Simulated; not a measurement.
# C2H3F2Si radical: an energy map over angle C1–C2–Si3 and dihedral C1–C2–Si3–F4

How does the energy of C2H3F2Si, SMILES [CH]=C[SiH](F)F, spin multiplicity 2 change over two coordinates at once? A grid of runs gives the map.

Program: an electronic-structure code. Level of theory: UHF/def2-SVP. These are calculated values, not measurements.

**1. The starting structure**

SMILES `[CH]=C[SiH](F)F`, 8 atoms, charge 0, spin multiplicity 2.

Atoms are counted from 1 here; the program's logs count them from 0.

Bond lengths: C1–C2 1.322 Å, C1–H6 1.102 Å, C2–Si3 1.867 Å, C2–H7 1.111 Å, Si3–F4 1.631 Å, Si3–F5 1.631 Å, Si3–H8 1.492 Å. Angles: C2–C1–H6 137.3°, C1–C2–Si3 119.5°, C1–C2–H7 121.3°, Si3–C2–H7 119.2°, C2–Si3–F4 110.1°, C2–Si3–F5 110.2°, C2–Si3–H8 112.1°, F4–Si3–F5 106.1°, F4–Si3–H8 109.2°, F5–Si3–H8 109.0°.

As a file:

| atom | x (Å) | y (Å) | z (Å) |
| --- | --- | --- | --- |
| C1 | 0.8710 | 0.4900 | 1.5202 |
| C2 | 0.9514 | 0.1165 | 0.2545 |
| Si3 | -0.6129 | -0.2457 | -0.6979 |
| F4 | -0.5687 | -1.7631 | -1.2942 |
| F5 | -0.7260 | 0.7435 | -1.9900 |
| H6 | 0.0774 | 0.6637 | 2.2643 |
| H7 | 1.9327 | 0.0240 | -0.2584 |
| H8 | -1.8328 | -0.0858 | 0.1457 |

This geometry comes from a loose relaxation at PBE in a small basis, which is not shown.

**2. The minimum at this level**

input.yaml

```yaml
crystal:
  periodic: [false, false, false]
  atoms:
    - { symbol: C, position_ang: [0.870995, 0.490019, 1.520174] }
    - { symbol: C, position_ang: [0.951379, 0.116513, 0.254455] }
    - { symbol: Si, position_ang: [-0.612895, -0.245725, -0.697922] }
    - { symbol: F, position_ang: [-0.568657, -1.763093, -1.294159] }
    - { symbol: F, position_ang: [-0.726008, 0.743457, -1.989977] }
    - { symbol: H, position_ang: [0.077428, 0.663669, 2.264306] }
    - { symbol: H, position_ang: [1.932744, 0.024002, -0.258422] }
    - { symbol: H, position_ang: [-1.832787, -0.085841, 0.145745] }
magnetization:
  spin_polarized: true
  initial_magnetization: 1
basis:
  gaussian: { orbitals: def2-SVP }
hamiltonian:
  xc: hf
output:
  forces: true
relax:
  f_tol: 0.003
  max_steps: 120
```

Launch:

```
dft run input.yaml --threads 1 --pin off --max-ram 2560MiB --backend cpu --events-out ev --progress --plain --runs-dir out
```

Standard output:

```text
Warning: RAYON_NUM_THREADS=1 ignored (pool sized by the plan → 1); use --threads N
The last accepted step is kept in <dir> (removed where the run ends without a failure and the disk answers)
Engine: dft, aarch64-unknown-linux-gnu
Functional definition: HF
  exchange = exact_x
  correlation = 0
938 factors; integrals over basis functions are off by at most 4.7e-4 eV
mean field evaluation 1: about -15371.6099 eV, gradient 2.6e1 eV
mean field evaluation 2: about -15371.6117 eV, gradient 2.6e1 eV
mean field evaluation 4: about -15375.0079 eV, gradient 3.1e0 eV
mean field evaluation 8: about -15375.2065 eV, gradient 6.3e-1 eV
mean field -15375.27980054 eV, -565.0311109307 hartree, gradient 1.6e-5 eV, S^2 0.966623; 0 other end points of the search recorded, 0 dependent functions left out
the calculation of the forces begins
reference -15375.27980054 eV, -565.0311109307 hartree; 24, 23 occupied and 65, 66 virtual orbitals, 938 factors
relax step   1: F+E_penalty+E_count = -15375.27980054 eV  Δ(F+E_penalty+E_count) = +0.000e0 eV  max|allowed force component| = 1.125e0 eV/Å  Δτ_max = 0.0000 Å  (44 SCF iters, accepted)
these checks for a lower state are left out or cut short: starts, cluster_reference, orbital_swaps, neighbouring_geometries, increment
938 factors; integrals over basis functions are off by at most 4.8e-4 eV
mean field evaluation 16: about -15375.3319 eV, gradient 1.5e0 eV
mean field -15375.34609544 eV, -565.0335472234 hartree, gradient 1.4e-5 eV, S^2 0.979264; 0 other end points of the search recorded, 0 dependent functions left out
the calculation of the forces begins
reference -15375.34609544 eV, -565.0335472234 hartree; 24, 23 occupied and 65, 66 virtual orbitals, 938 factors
relax step   2: F+E_penalty+E_count = -15375.34609544 eV  Δ(F+E_penalty+E_count) = -6.629e-2 eV  max|allowed force component| = 6.124e-1 eV/Å  Δτ_max = 0.0356 Å  (35 SCF iters, accepted)
these checks for a lower state are left out or cut short: starts, cluster_reference, orbital_swaps, neighbouring_geometries, increment
938 factors; integrals over basis functions are off by at most 4.9e-4 eV
mean field -15375.36099118 eV, -565.0340946317 hartree, gradient 2.3e-5 eV, S^2 0.990532; 0 other end points of the search recorded, 0 dependent functions left out
the calculation of the forces begins
reference -15375.36099118 eV, -565.0340946317 hartree; 24, 23 occupied and 65, 66 virtual orbitals, 938 factors
relax step   3: F+E_penalty+E_count = -15375.36099118 eV  Δ(F+E_penalty+E_count) = -1.490e-2 eV  max|allowed force component| = 1.030e-1 eV/Å  Δτ_max = 0.0201 Å  (33 SCF iters, accepted)
these checks for a lower state are left out or cut short: starts, cluster_reference, orbital_swaps, neighbouring_geometries, increment
938 factors; integrals over basis functions are off by at most 5.0e-4 eV
mean field -15375.36137038 eV, -565.0341085672 hartree, gradient 2.2e-5 eV, S^2 0.991766; 0 other end points of the search recorded, 0 dependent functions left out
the calculation of the forces begins
reference -15375.36137038 eV, -565.0341085672 hartree; 24, 23 occupied and 65, 66 virtual orbitals, 938 factors
relax step   4: F+E_penalty+E_count = -15375.36137038 eV  Δ(F+E_penalty+E_count) = -3.792e-4 eV  max|allowed force component| = 5.228e-2 eV/Å  Δτ_max = 0.0137 Å  (32 SCF iters, accepted)
these checks for a lower state are left out or cut short: starts, cluster_reference, orbital_swaps, neighbouring_geometries, increment
938 factors; integrals over basis functions are off by at most 5.0e-4 eV
mean field evaluation 32: about -15375.3601 eV, gradient 4.3e-4 eV
mean field -15375.36165255 eV, -565.0341189368 hartree, gradient 1.8e-5 eV, S^2 0.991556; 0 other end points of the search recorded, 0 dependent functions left out
the calculation of the forces begins
reference -15375.36165255 eV, -565.0341189368 hartree; 24, 23 occupied and 65, 66 virtual orbitals, 938 factors
relax step   5: F+E_penalty+E_count = -15375.36165255 eV  Δ(F+E_penalty+E_count) = -2.822e-4 eV  max|allowed force component| = 1.468e-2 eV/Å  Δτ_max = 0.0057 Å  (31 SCF iters, accepted)
these checks for a lower state are left out or cut short: starts, cluster_reference, orbital_swaps, neighbouring_geometries, increment
938 factors; integrals over basis functions are off by at most 4.9e-4 eV
mean field -15375.36167923 eV, -565.0341199173 hartree, gradient 1.2e-5 eV, S^2 0.991707; 0 other end points of the search recorded, 0 dependent functions left out
the calculation of the forces begins
reference -15375.36167923 eV, -565.0341199173 hartree; 24, 23 occupied and 65, 66 virtual orbitals, 938 factors
relax step   6: F+E_penalty+E_count = -15375.36167923 eV  Δ(F+E_penalty+E_count) = -2.668e-5 eV  max|allowed force component| = 6.024e-3 eV/Å  Δτ_max = 0.0022 Å  (35 SCF iters, accepted)
these checks for a lower state are left out or cut short: starts, cluster_reference, orbital_swaps, neighbouring_geometries, increment
938 factors; integrals over basis functions are off by at most 5.0e-4 eV
mean field -15375.36169401 eV, -565.0341204602 hartree, gradient 1.2e-5 eV, S^2 0.991862; 0 other end points of the search recorded, 0 dependent functions left out
the calculation of the forces begins
reference -15375.36169401 eV, -565.0341204602 hartree; 24, 23 occupied and 65, 66 virtual orbitals, 938 factors
relax step   7: F+E_penalty+E_count = -15375.36169401 eV  Δ(F+E_penalty+E_count) = -1.477e-5 eV  max|allowed force component| = 2.005e-3 eV/Å  Δτ_max = 0.0040 Å  (33 SCF iters, accepted)
938 factors; integrals over basis functions are off by at most 5.0e-4 eV
mean field -15375.36169401 eV, -565.0341204602 hartree, gradient 1.2e-5 eV, S^2 0.991862; 1 other end points of the search recorded, 0 dependent functions left out
the calculation of the forces begins
reference -15375.36169401 eV, -565.0341204602 hartree; 24, 23 occupied and 65, 66 virtual orbitals, 938 factors
Total energy: -15375.36169401 eV, -565.0341204602 hartree
Atom 0 at     0.899581     0.490903     1.535274 Å, force    -0.000085    -0.000235    -0.000408 eV/Å
Atom 1 at     0.922397     0.121013     0.254856 Å, force    -0.000791    -0.000458    -0.002005 eV/Å
Atom 2 at    -0.620924    -0.245151    -0.701571 Å, force     0.001696     0.000325     0.001038 eV/Å
Atom 3 at    -0.565827    -1.732461    -1.287627 Å, force    -0.000236    -0.000403     0.000184 eV/Å
Atom 4 at    -0.717177     0.710991    -1.980299 Å, force    -0.000012     0.000078    -0.000422 eV/Å
Atom 5 at     0.122353     0.658487     2.268304 Å, force     0.000629    -0.000142     0.000661 eV/Å
Atom 6 at     1.889130     0.033284    -0.240495 Å, force    -0.000557     0.000676     0.001244 eV/Å
Atom 7 at    -1.837333    -0.094063     0.095759 Å, force    -0.000644     0.000159    -0.000292 eV/Å
Dipole moment:     0.016124     0.131457     0.458476 e Å
```

Wall time 18 s (1 thread of Arm Neoverse V2, shared host); peak memory 0.2 GiB.

Relaxation path:

| step | energy from step 1 (eV) | largest force component (eV/Å) |
| --- | --- | --- |
| 1 | 0.0000 | 1.1246 |
| 2 | -0.0663 | 0.6124 |
| 3 | -0.0812 | 0.1030 |
| 4 | -0.0816 | 0.0523 |
| 5 | -0.0819 | 0.0147 |
| 6 | -0.0819 | 0.0060 |
| 7 | -0.0819 | 0.0020 |

Distances of close pairs at the start and the end, largest changes first:

| bond | before (Å) | after (Å) | change (Å) |
| --- | --- | --- | --- |
| Si3–F5 | 1.631 | 1.600 | -0.032 |
| Si3–F4 | 1.631 | 1.600 | -0.031 |
| Si3–H8 | 1.492 | 1.462 | -0.030 |
| C2–H7 | 1.111 | 1.090 | -0.021 |
| C1–H6 | 1.102 | 1.081 | -0.020 |
| C2–Si3 | 1.867 | 1.852 | -0.015 |
| C1–C2 | 1.322 | 1.333 | +0.011 |

**3. Setting up the map**

First coordinate, angle C1–C2–Si3: 15 values from 87.5 to 157.5 °. Second coordinate, dihedral C1–C2–Si3–F4: 15 values from −180 to 156 °, periodic.

Nothing else is relaxed (all other coordinates rigid). Energies count from the relaxed molecule at the same level. Points are written as (first, second).

Of the runs on the grid, 3 are shown in the steps below; the others differ only in the two coordinates.

**4. The run at (137.5°, 108°)**

input.yaml

```yaml
crystal:
  periodic: [false, false, false]
  atoms:
    - { symbol: C, position_ang: [1.245835, 0.498227, 1.49175] }
    - { symbol: C, position_ang: [0.922397, 0.121013, 0.254856] }
    - { symbol: Si, position_ang: [-0.620924, -0.245151, -0.701571] }
    - { symbol: F, position_ang: [-0.903398, 0.921381, -1.758925] }
    - { symbol: F, position_ang: [-1.887564, -0.247632, 0.275278] }
    - { symbol: H, position_ang: [0.689847, 0.726668, 2.390746] }
    - { symbol: H, position_ang: [1.88913, 0.033284, -0.240495] }
    - { symbol: H, position_ang: [-0.565586, -1.523676, -1.409051] }
magnetization:
  spin_polarized: true
  initial_magnetization: 1
basis:
  gaussian: { orbitals: def2-SVP }
hamiltonian:
  xc: hf
output:
  forces: true
```

Launch:

```
dft run input.yaml --threads 1 --pin off --max-ram 2560MiB --backend cpu --events-out ev --progress --plain --runs-dir out
```

Standard output:

```text
Warning: RAYON_NUM_THREADS=1 ignored (pool sized by the plan → 1); use --threads N
[... 4 set-up lines as earlier in the session ...]
869 factors; integrals over basis functions are off by at most 1.4e-3 eV
mean field evaluation 1: about -15371.4956 eV, gradient 2.6e1 eV
mean field evaluation 2: about -15371.5010 eV, gradient 2.6e1 eV
mean field evaluation 4: about -15374.8598 eV, gradient 3.0e0 eV
mean field evaluation 8: about -15375.0557 eV, gradient 7.1e-1 eV
mean field evaluation 16: about -15369.4311 eV, gradient 1.3e1 eV
mean field -15375.15380775 eV, -565.0264807813 hartree, gradient 2.1e-5 eV, S^2 1.008971; 0 other end points of the search recorded, 0 dependent functions left out
the calculation of the forces begins
reference -15375.15380775 eV, -565.0264807813 hartree; 24, 23 occupied and 65, 66 virtual orbitals, 869 factors
Total energy: -15375.15380775 eV, -565.0264807813 hartree
Atom 0 at     1.245835     0.498227     1.491750 Å, force    -1.220961     0.066205     0.508839 eV/Å
Atom 1 at     0.922397     0.121013     0.254856 Å, force     1.326929     0.133430     0.089175 eV/Å
Atom 2 at    -0.620924    -0.245151    -0.701571 Å, force    -0.110956     0.151206     0.386773 eV/Å
Atom 3 at    -0.903398     0.921381    -1.758925 Å, force     0.103920    -0.094624    -0.030811 eV/Å
Atom 4 at    -1.887564    -0.247632     0.275278 Å, force     0.052480    -0.038086     0.026560 eV/Å
Atom 5 at     0.689847     0.726668     2.390746 Å, force     0.046484     0.029692     0.109270 eV/Å
Atom 6 at     1.889130     0.033284    -0.240495 Å, force    -0.214946    -0.312392    -1.051193 eV/Å
Atom 7 at    -0.565586    -1.523676    -1.409051 Å, force     0.017051     0.064568    -0.038613 eV/Å
Dipole moment:     0.336049    -0.212264     0.110960 e Å
```

Run time: 2.2 s. Hardware: 1 thread of Arm Neoverse V2, shared host; peak memory 0.18 GiB.

That is 20 kJ/mol from the zero.

**5. Point (97.5°, −12°)**

input.yaml

```yaml
crystal:
  periodic: [false, false, false]
  atoms:
    - { symbol: C, position_ang: [0.340302, 0.423863, 1.415139] }
    - { symbol: C, position_ang: [0.922397, 0.121013, 0.254856] }
    - { symbol: Si, position_ang: [-0.620924, -0.245151, -0.701571] }
    - { symbol: F, position_ang: [-1.87072, -0.355064, 0.290657] }
    - { symbol: F, position_ang: [-0.508521, -1.678771, -1.402084] }
    - { symbol: H, position_ang: [-0.680594, 0.467548, 1.769206] }
    - { symbol: H, position_ang: [1.88913, 0.033284, -0.240495] }
    - { symbol: H, position_ang: [-0.912843, 0.759767, -1.722911] }
magnetization:
  spin_polarized: true
  initial_magnetization: 1
basis:
  gaussian: { orbitals: def2-SVP }
hamiltonian:
  xc: hf
output:
  forces: true
```

Launch:

```
dft run input.yaml --threads 1 --pin off --max-ram 2560MiB --backend cpu --events-out ev --progress --plain --runs-dir out
```

Standard output:

```text
Warning: RAYON_NUM_THREADS=1 ignored (pool sized by the plan → 1); use --threads N
[... 4 set-up lines as earlier in the session ...]
868 factors; integrals over basis functions are off by at most 1.0e-3 eV
mean field evaluation 1: about -15371.1891 eV, gradient 2.5e1 eV
mean field evaluation 2: about -15371.1945 eV, gradient 2.5e1 eV
mean field evaluation 4: about -15374.3619 eV, gradient 3.0e0 eV
mean field evaluation 8: about -15374.5466 eV, gradient 5.5e-1 eV
mean field evaluation 16: about -15374.6074 eV, gradient 2.4e-5 eV
mean field -15374.60740717 eV, -565.0064009304 hartree, gradient 2.4e-5 eV, S^2 0.935734; 0 other end points of the search recorded, 0 dependent functions left out
the calculation of the forces begins
reference -15374.60740717 eV, -565.0064009304 hartree; 24, 23 occupied and 65, 66 virtual orbitals, 868 factors
Total energy: -15374.60740717 eV, -565.0064009304 hartree
Atom 0 at     0.340302     0.423863     1.415139 Å, force     2.434349     0.543516     0.938196 eV/Å
Atom 1 at     0.922397     0.121013     0.254856 Å, force    -2.742716    -0.401638    -0.423206 eV/Å
Atom 2 at    -0.620924    -0.245151    -0.701571 Å, force     0.501377    -0.242263    -1.190784 eV/Å
Atom 3 at    -1.870720    -0.355064     0.290657 Å, force    -0.429056    -0.096177    -0.256330 eV/Å
Atom 4 at    -0.508521    -1.678771    -1.402084 Å, force    -0.122206    -0.118868    -0.153006 eV/Å
Atom 5 at    -0.680594     0.467548     1.769206 Å, force     0.363018     0.002848     0.010876 eV/Å
Atom 6 at     1.889130     0.033284    -0.240495 Å, force     0.233884     0.361424     1.142198 eV/Å
Atom 7 at    -0.912843     0.759767    -1.722911 Å, force    -0.238648    -0.048842    -0.067945 eV/Å
Dipole moment:     0.206431     0.317882    -0.015697 e Å
```

Wall time 2.2 s (1 thread of Arm Neoverse V2, shared host); peak memory 0.18 GiB.

Energy on the map's scale: 73 kJ/mol.

**6. The run at (122.5°, 108°)**

input.yaml

```yaml
crystal:
  periodic: [false, false, false]
  atoms:
    - { symbol: C, position_ang: [0.900669, 0.490966, 1.535275] }
    - { symbol: C, position_ang: [0.922397, 0.121013, 0.254856] }
    - { symbol: Si, position_ang: [-0.620924, -0.245151, -0.701571] }
    - { symbol: F, position_ang: [-0.903398, 0.921381, -1.758925] }
    - { symbol: F, position_ang: [-1.887564, -0.247632, 0.275278] }
    - { symbol: H, position_ang: [0.124054, 0.658759, 2.268907] }
    - { symbol: H, position_ang: [1.88913, 0.033284, -0.240495] }
    - { symbol: H, position_ang: [-0.565586, -1.523676, -1.409051] }
magnetization:
  spin_polarized: true
  initial_magnetization: 1
basis:
  gaussian: { orbitals: def2-SVP }
hamiltonian:
  xc: hf
output:
  forces: true
```

Launch:

```
dft run input.yaml --threads 1 --pin off --max-ram 2560MiB --backend cpu --events-out ev --progress --plain --runs-dir out
```

Standard output:

```text
Warning: RAYON_NUM_THREADS=1 ignored (pool sized by the plan → 1); use --threads N
[... 4 set-up lines as earlier in the session ...]
869 factors; integrals over basis functions are off by at most 1.3e-3 eV
mean field evaluation 1: about -15371.7395 eV, gradient 2.6e1 eV
mean field evaluation 2: about -15371.7447 eV, gradient 2.6e1 eV
mean field evaluation 4: about -15375.0791 eV, gradient 3.1e0 eV
mean field evaluation 8: about -15375.2763 eV, gradient 6.7e-1 eV
mean field -15375.36551085 eV, -565.0342607266 hartree, gradient 2.5e-5 eV, S^2 0.992747; 0 other end points of the search recorded, 0 dependent functions left out
the calculation of the forces begins
reference -15375.36551085 eV, -565.0342607266 hartree; 24, 23 occupied and 65, 66 virtual orbitals, 869 factors
Total energy: -15375.36551085 eV, -565.0342607266 hartree
Atom 0 at     0.900669     0.490966     1.535275 Å, force     0.027360     0.006670     0.044253 eV/Å
Atom 1 at     0.922397     0.121013     0.254856 Å, force    -0.078650     0.049478     0.118884 eV/Å
Atom 2 at    -0.620924    -0.245151    -0.701571 Å, force     0.027003    -0.004265    -0.053885 eV/Å
Atom 3 at    -0.903398     0.921381    -1.758925 Å, force     0.023425    -0.051434    -0.078862 eV/Å
Atom 4 at    -1.887564    -0.247632     0.275278 Å, force     0.077679    -0.006767     0.090711 eV/Å
Atom 5 at     0.124054     0.658759     2.268907 Å, force     0.001279    -0.016113    -0.027226 eV/Å
Atom 6 at     1.889130     0.033284    -0.240495 Å, force    -0.014755    -0.000952    -0.021920 eV/Å
Atom 7 at    -0.565586    -1.523676    -1.409051 Å, force    -0.063342     0.023384    -0.071954 eV/Å
Dipole moment:     0.313748    -0.210887     0.111249 e Å
```

It took 2.1 s on 1 thread of Arm Neoverse V2, shared host; peak memory 0.18 GiB.

On the map this point reads −0.37 kJ/mol.

[end of part 1 of 2]
